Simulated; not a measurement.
# LiTi: one candidate of a structure search, part 4 of 4

Aim: relax a trial structure of LiTi and see where it ends.

DFT PBE, scalar-relativistic, plane waves, PAW. The steps go on from the part before.

## (8) Variant: ecutwfc 700 eV, mp_grid.grid [5, 5, 5]

Input file input.yaml:

```yaml
crystal:
  lattice:
    - [0.0, 2.8862540702, 2.8862540702]
    - [2.8862540702, 0.0, 2.8862540702]
    - [2.8862540702, 2.8862540702, 0.0]
  atoms:
    - { symbol: Li, position: [0.25, 0.25, 0.25], spin: 0.22 }
    - { symbol: Ti, position: [0.0, 0.0, 0.0], spin: 1.76 }
basis:
  ecutwfc: "700 eV"
kpoints:
  mp_grid: { grid: [5, 5, 5] }
hamiltonian:
  xc: pbe
scf:
  occupations: { method: gaussian, width: 0.1 }
output:
  forces: true
  eigenvalues: true
  stress: true
magnetization:
  spin_polarized: true
```

On the command line:

```
$ dft run input.yaml --threads 1 --pin off --max-ram 2560MiB --backend cpu --events-out ev --progress --plain --runs-dir out
```

What it wrote:

```text
Warning: RAYON_NUM_THREADS=1 ignored (pool sized by the plan → 1); use --threads N
Engine: dft, aarch64-unknown-linux-gnu
Pseudopotentials: kind: paw
Pseudopotential: Li, paw, valence charge 3, recommended cutoff 420 eV (normal), Li.paw
Pseudopotential: Ti, paw, valence charge 12, recommended cutoff 420 eV (normal), Ti.paw
Functional definition: PBE
  parameter kappa = 0.804
  parameter beta = 0.06672455060314922
  exchange = pbe_x(kappa = kappa, mu = beta*pi^2/3)
  correlation = pbe_c(beta = beta)
Crystal: 2 atoms, lattice volume = 48.088 Å³
Basis set: ecut = 700 eV, 2085 PW (Γ), exchange–correlation on 72×72×72 points (8 copies of the dense FFT grid, shifted against one another)
Bands: 13, of which v1, the nominal top of the filled ones, is band 8 counted from 1 (7 counted from 0)
Symmetry: 24 space group operations
Space group: F-43m (ITA 216), of the structure as read, at distance tolerance 3.6e-5 Å
Magnetic group: BNS 216.74 (UNI 1576), of the structure as read, at distance tolerance 3.6e-5 Å
k-points: 10 of 125 (time reversal used)
Non-local potential: Li, projectors of the file, l = 0: 3, l = 1: 2, l = 2: 1
Non-local potential: Ti, projectors of the file, l = 0: 3, l = 1: 2, l = 2: 3, l = 3: 1
PAW form: soft (Blöchl's): semilocal exchange-correlation on the pseudo side does not see the compensation charge
PAW one-centre angular grid: Li, 110 points (default); XC on 64 Gauss nodes
PAW one-centre angular grid: Ti, 590 points (default); XC on 64 Gauss nodes
Initial density: superposition of atomic densities (chi_scale 0.1, normalization cell)
Starting moments: Σ|m| = 1.98 μB on 2 of 2 sites
Initial wavefunctions: pseudopotential atomic-orbital guess
Functional: x = pbe(κ = 0.804, μ = 0.2195149727645171), c = pbe(β = 0.06672455060314922)
iter 1 solved again at ethr=5.96e-4 eV; its pass at ethr=3.10e-3 eV (dr2=8.95e-2 eV) is discarded
SCF iter   1: F=—  HF=-2700.634885 eV  |F-HF|=—  |Δ(HF+E_count)|=         —  Δρ=1.44e-2 (↑1.44e-2 ↓6.65e-3)  dr2=8.96e-2  dr2_m=3.15e-2  M=2.342 μB ∫|m|=2.342 μB  β_m=0.30  ethr=5.96e-4  ⟨swp⟩=1.0  Hψ=1619  notcnv=0
Mixer restart at iter 1: flushing history
preconditioner: auto → none  [insulator: Δε(μ)=0.205 eV  Ē_g=3.146 eV  σ=0.100 eV  W_gap=0.63  n_scr=14 (ndim 8)  ℏωp=12.0 eV  f_vac=0.000  D(μ)=1.48/eV (n_scr^D=14)  ε∞_Penn≈15.5]
SCF iter   2: F=—  HF=-2700.638441 eV  |F-HF|=—  |Δ(HF+E_count)|=   3.56e-3  Δρ=1.23e-2 (↑1.23e-2 ↓5.37e-3)  dr2=2.75e-2  dr2_m=2.72e-2  M=2.433 μB ∫|m|=2.434 μB  β_m=0.41  ethr=5.96e-4  ⟨swp⟩=2.0  Hψ=402  notcnv=0
SCF iter   3: F=—  HF=-2700.729167 eV  |F-HF|=—  |Δ(HF+E_count)|=   9.07e-2  Δρ=9.22e-3 (↑9.22e-3 ↓3.84e-3)  dr2=1.34e-2  dr2_m=1.53e-2  M=2.465 μB ∫|m|=2.466 μB  β_m=0.46  ethr=1.84e-4  ⟨swp⟩=2.2  Hψ=448  notcnv=0
SCF iter   4: F=—  HF=-2700.816373 eV  |F-HF|=—  |Δ(HF+E_count)|=   8.72e-2  Δρ=5.09e-3 (↑5.09e-3 ↓1.69e-3)  dr2=2.81e-3  dr2_m=4.29e-3  M=2.514 μB ∫|m|=2.518 μB  β_m=0.85  ethr=8.95e-5  ⟨swp⟩=2.0  Hψ=490  notcnv=0
SCF iter   5: F=—  HF=-2700.837863 eV  |F-HF|=—  |Δ(HF+E_count)|=   2.15e-2  Δρ=1.81e-3 (↑1.81e-3 ↓3.13e-4)  dr2=2.17e-3  dr2_m=3.54e-4  M=2.588 μB ∫|m|=2.596 μB  β_m=0.83  ethr=1.87e-5  ⟨swp⟩=2.2  Hψ=562  notcnv=0  defer=2
SCF iter   6: F=—  HF=-2700.839515 eV  |F-HF|=—  |Δ(HF+E_count)|=   1.65e-3  Δρ=4.01e-4 (↑4.01e-4 ↓9.29e-5)  dr2=3.87e-5  dr2_m=2.53e-5  M=2.585 μB ∫|m|=2.592 μB  β_m=0.88  ethr=1.45e-5  ⟨swp⟩=2.9  Hψ=400  notcnv=0  defer=2
SCF iter   7: F=—  HF=-2700.839574 eV  |F-HF|=—  |Δ(HF+E_count)|=   5.82e-5  Δρ=1.76e-4 (↑1.76e-4 ↓4.31e-5)  dr2=1.44e-5  dr2_m=4.80e-6  M=2.586 μB ∫|m|=2.593 μB  β_m=0.94  ethr=2.58e-7  ⟨swp⟩=2.0  Hψ=378  notcnv=0  defer=2
SCF iter   8: F=—  HF=-2700.839577 eV  |F-HF|=—  |Δ(HF+E_count)|=   2.98e-6  Δρ=7.17e-5 (↑7.17e-5 ↓1.31e-5)  dr2=7.45e-7  dr2_m=6.89e-7  M=2.586 μB ∫|m|=2.593 μB  β_m=0.97  ethr=9.57e-8  ⟨swp⟩=2.8  Hψ=419  notcnv=0  defer=2
SCF iter   9: F=—  HF=-2700.839578 eV  |F-HF|=—  |Δ(HF+E_count)|=   1.15e-6  Δρ=7.85e-6 (↑7.85e-6 ↓9.55e-7)  dr2=1.78e-8  dr2_m=6.91e-9  M=2.586 μB ∫|m|=2.593 μB  β_m=0.98  ethr=4.96e-9  ⟨swp⟩=2.0  Hψ=417  notcnv=0  defer=2
SCF iter  10: F=-2700.839578 eV  HF=-2700.839578 eV  |F-HF|=7.44e-10  |Δ(HF+E_count)|=   7.60e-9  Δρ=6.75e-7 (↑6.75e-7 ↓6.00e-7)  dr2=6.80e-11  dr2_m=1.70e-10  M=2.586 μB ∫|m|=2.593 μB  ethr=1.19e-10  ⟨swp⟩=2.2  Hψ=811  notcnv=0
SCF 1 converged in 10 iterations: F = -2700.839578 eV  dr2 = 6.80e-11
SCF converged after 10 iterations
Magnetization: 2.5864 μB (8.7932 up, 6.2068 down)
Absolute magnetization: 2.5928 μB (∫|ρ↑−ρ↓|, with the PAW one-centre terms)
Spin contamination: 0.0100 ħ² per cell (⟨S²⟩ above its minimum at these occupations)
Per-site moments (μB) at R_I (Å): [(0.19338684773698747, 1.031072355459892), (1.5976865199737171, 1.031072355459892)]
Free energy (F): -2700.839578 eV
Harris-Foulkes:  -2700.839578 eV  (|F-HF|=7.44e-10)
Internal energy: -2700.828404 eV  (E = F + TS)
E sigma→0 (E₀):  -2700.833991 eV
Entropy (-TS):   -0.011174 eV (-5.587 meV/atom)
Fermi energy:    4.711598 eV
--- Per-component energies (eV) ---
  E_band       = -342.752400
  E_kinetic    = 292.166515
  E_local      = -1404.065188  (includes V_loc(G=0)·N_el)
  E_nonlocal   = -19.452316
  E_hartree    = 553.505571
  E_xc         = -104.921628
  E_vxc        = -131.364696  (∫ρ·V_xc dr)
  E_paw        = -1071.111906  (= ΣΔE_a)
  E_vpaw       = -187.048084  (= ΣTr[D̂ρ^β])
  E_aug_tail   = -0.000057  (compensation charges beyond the density's cutoff)
  E_ewald      = -946.949394
  E_smearing   = -0.011174  (= −TS)
  E_closure    = 0.000000  (closes the sum)
  Σ components = -2700.839578   (vs F -2700.839578, Δ=0.00e0)
--- Forces (eV/Å), atoms counted from 1 ---
  atom   1  Li    -0.00000000    -0.00000000     0.00000000
  atom   2  Ti     0.00000000    -0.00000000    -0.00000000
  max |Σ_I F_I| component: 1.60e-16 eV/Å
--- Stress (GPa, compression-positive) ---
        0.051429       0.000000      -0.000000
       -0.000000       0.051429       0.000000
       -0.000000       0.000000       0.051429
  P = ⅓ Tr σ = 0.0514 GPa (0.514 kbar)
--- Band table (eV; the first three rows and the last of 20) ---
  k-point 0 ↑: bands = ["-53.1312", "-41.9163", "-29.4297", "-29.4297", "-29.4297", "0.0981", "3.8404", "3.8404", "3.8404", "5.1749", "5.1749", "12.8644", "12.8644"]
  k-point 1 ↑: bands = ["-53.1307", "-41.9168", "-29.4345", "-29.4307", "-29.4307", "0.5997", "3.7850", "3.9759", "3.9759", "5.1244", "5.1244", "9.2920", "11.5275"]
  k-point 2 ↑: bands = ["-53.1299", "-41.9176", "-29.4423", "-29.4323", "-29.4323", "1.9083", "3.6016", "4.1012", "4.1012", "5.2261", "5.2261", "6.1719", "10.4518"]
  k-point 9 ↓: bands = ["-51.4836", "-41.7671", "-27.7955", "-27.7912", "-27.7892", "3.7193", "4.9282", "5.4264", "5.9063", "6.6332", "6.9355", "7.5426", "8.4447"]
```

Wall time 3.1 s (1 thread of Arm Neoverse V2, shared host); peak memory 0.34 GiB.

```tsv
run	ending	energy change	pressure (GPa)	gap (eV)	abs. moment (μB)	force (eV/Å)	cycles	time
step 7	converged	0	0.0	0.00	2.61	0.00	-	34 s
variant	converged	-5.1 meV/atom	0.1	0.00	2.59	0.00	10	3.1 s
```

Changing the cutoff and k-point mesh moves the energy by -5.1 meV/atom. More than one kind of setting changed, and this run alone doesn't tell their shares apart. These settings are too coarse to quote as the system's properties.

## (9) Summary of results

What follows sums up all 4 parts. Changes of volume or cell count from the first structure of part 1.

```
                              quantity                                                                      value
symmetry at the end (tolerance 0.05 Å)                                                space group F-43m (No. 216)
                     conventional cell  a = 5.773 Å, b = 5.773 Å, c = 5.773 Å, α = 90.00°, β = 90.00°, γ = 90.00°
                                volume                                                              24.04 Å³/atom
              energy over the elements                                                              +1.76 eV/atom
                       gap on the mesh                                                               none (metal)
                          total moment                                                               2.60 μB/cell
```

What this shows: The space group F-43m (No. 216) is kept, and the volume per atom grows by 82.1 % from the first guess. The formation energy is positive, so the separate elements lie lower. No finished test with a distortion of lower symmetry is shown, so the end may be a saddle point. Other magnetic orders were not searched.
